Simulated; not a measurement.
# MgCd2O3: what a guessed cell relaxes into

The task: take a trial cell of MgCd2O3 to zero force and stress.

Program: an electronic-structure code. Level of theory: DFT PBE, scalar-relativistic, plane waves, PAW. These are calculated values, not measurements.

## Step 1: The system as given

It takes space group I4/mmm (No. 139, tetragonal). Conventional cell: a = 3.516 Å, b = 3.516 Å, c = 14.916 Å, α = 90.00°, β = 90.00°, γ = 90.00°. Around Mg (site symmetry 4/mmm) lie 6 O at 2.49 Å. Cd (site symmetry 4mm) is surrounded by 6 O at 2.49 Å. O (site symmetry 4mm) has 5 Cd at 2.49 Å and 1 Mg at 2.49 Å as nearest neighbours. O (site symmetry 4/mmm) has 4 Mg at 2.49 Å and 2 Cd at 2.49 Å as nearest neighbours.

As a file:

```
Mg Cd O
1.0
    -1.75787    1.75787    7.45802
     1.75787   -1.75787    7.45802
     1.75787    1.75787   -7.45802
Mg Cd O
1 2 3
Cartesian
  0.0000 0.0000 0.0000
  0.0000 0.0000 9.9440
  0.0000 0.0000 4.9720
  0.0000 0.0000 2.4860
  0.0000 0.0000 12.4300
  0.0000 0.0000 7.4580
```

The start is an ordering of an alloy on its end members' structure types: elements ordered on the sites of the MgO type, Cd/Mg on Mg (I4/mmm, No. 139).

## Step 2: Probe: one point on a coarse mesh

input.yaml reads:

```yaml
crystal:
  lattice:
    - [-1.75787159, 1.75787159, 7.45801755]
    - [1.75787159, -1.75787159, 7.45801755]
    - [1.75787159, 1.75787159, -7.45801755]
  atoms:
    - { symbol: Mg, position: [0.0, 0.0, 0.0] }
    - { symbol: Cd, position: [0.66666667, 0.66666667, 0.0] }
    - { symbol: Cd, position: [0.33333333, 0.33333333, 0.0] }
    - { symbol: O, position: [0.16666667, 0.16666667, 0.0] }
    - { symbol: O, position: [0.83333333, 0.83333333, 0.0] }
    - { symbol: O, position: [0.5, 0.5, 0.0] }
basis:
  ecutwfc: 420
kpoints:
  mp_grid: { grid: [8, 8, 8] }
hamiltonian:
  xc: pbe
scf:
  occupations: { method: gaussian, width: 0.1 }
  lower_state_search: "off"
output:
  forces: true
  stress: true
  eigenvalues: true
```

Launch:

```console
dft run input.yaml --threads 1 --pin off --max-ram 2560MiB --backend cpu --events-out ev --progress --plain --runs-dir out
```

The program printed, cut to the lines that bear on the results:

```text
[...]
SCF converged after 7 iterations
Free energy (F): -20135.292946 eV
[...]
E sigma→0 (E₀):  -20135.292285 eV
Entropy (-TS):   -0.001322 eV (-0.220 meV/atom)
Fermi energy:    7.785358 eV
[...]
--- Forces (eV/Å), atoms counted from 1 ---
  atom   1  Mg     0.00000000     0.00000000    -0.00000000
  atom   2  Cd     0.00000000     0.00000000    -0.00317823
  atom   3  Cd     0.00000000     0.00000000     0.00317823
  atom   4  O      0.00000000    -0.00000000    -0.51543357
  atom   5  O      0.00000000    -0.00000000     0.51543357
  atom   6  O     -0.00000000     0.00000000    -0.00000000
[...]
--- Stress (GPa, compression-positive) ---
      -16.784419       0.000000      -0.000000
        0.000000     -16.784419      -0.000000
        0.000000      -0.000000     -16.662321
  P = ⅓ Tr σ = -16.7437 GPa (-167.437 kbar)
--- Band table (eV; the first three rows and the last of 59) ---
[...]
```

It took 16 s on 1 thread of Intel Xeon at 2.70GHz, shared host; peak memory 0.47 GiB.

From the probe: pressure -16.7 GPa, largest force 0.52 eV/Å, gap on this mesh none (metal). A cheap, loose relaxation comes first.

## Step 3: Spin check on a coarse mesh

input.yaml, as its differences from that of step 2:

```diff
@@ -9,5 +9,5 @@
     - { symbol: Cd, position: [0.33333333, 0.33333333, 0.0] }
-    - { symbol: O, position: [0.16666667, 0.16666667, 0.0] }
-    - { symbol: O, position: [0.83333333, 0.83333333, 0.0] }
-    - { symbol: O, position: [0.5, 0.5, 0.0] }
+    - { symbol: O, position: [0.16666667, 0.16666667, 0.0], spin: 1.0 }
+    - { symbol: O, position: [0.83333333, 0.83333333, 0.0], spin: 1.0 }
+    - { symbol: O, position: [0.5, 0.5, 0.0], spin: 1.0 }
 basis:
@@ -25 +25,4 @@
   eigenvalues: true
+  populations: true
+magnetization:
+  spin_polarized: true
```

Launch:

```console
dft run input.yaml --threads 1 --pin off --max-ram 2560MiB --backend cpu --events-out ev --progress --plain --runs-dir out
```

The program printed, cut to the lines that bear on the results:

```text
[...]
SCF converged after 16 iterations
Magnetization: -0.0000 μB (34.0000 up, 34.0000 down)
Absolute magnetization: 0.0000 μB (∫|ρ↑−ρ↓|, with the PAW one-centre terms)
Spin contamination: 0.0000 ħ² per cell (⟨S²⟩ above its minimum at these occupations)
[...]
       -0.000000      -0.000000     -16.662347
  P = ⅓ Tr σ = -16.7438 GPa (-167.438 kbar)
--- Band table (eV; the first three rows and the last of 118) ---
[...]
--- Löwdin populations: 6 sites ---
  site symbol       q [e]    m [muB]
     0     Mg      8.5444     0.0000
     1     Cd     18.6856     0.0000
     2     Cd     18.6856     0.0000
     3      O      7.1539    -0.0000
     4      O      7.1539    -0.0000
     5      O      7.2246    -0.0000
  spilling = 0.008119 (of n_electrons = 68.000000)
```

Wall time 62 s (1 thread of Intel Xeon at 2.70GHz, shared host); peak memory 0.58 GiB.

Site by site:

| atom | Löwdin electrons |
| --- | --- |
| Mg1 | 8.54 |
| Cd2 | 18.69 |
| Cd3 | 18.69 |
| O4 | 7.15 |
| O5 | 7.15 |
| O6 | 7.22 |

The Löwdin counts miss 0.55 of the 68 electrons, which the atomic orbitals do not span, so they are no charges.

The same cell is solved with trial moments on O. The largest site moment that stays is 0.00 μB and the cell's total 0.00 μB. The workflow keeps spin only above 0.25 μB on a site, so the next run goes without spin.

[end of part 1 of 3]
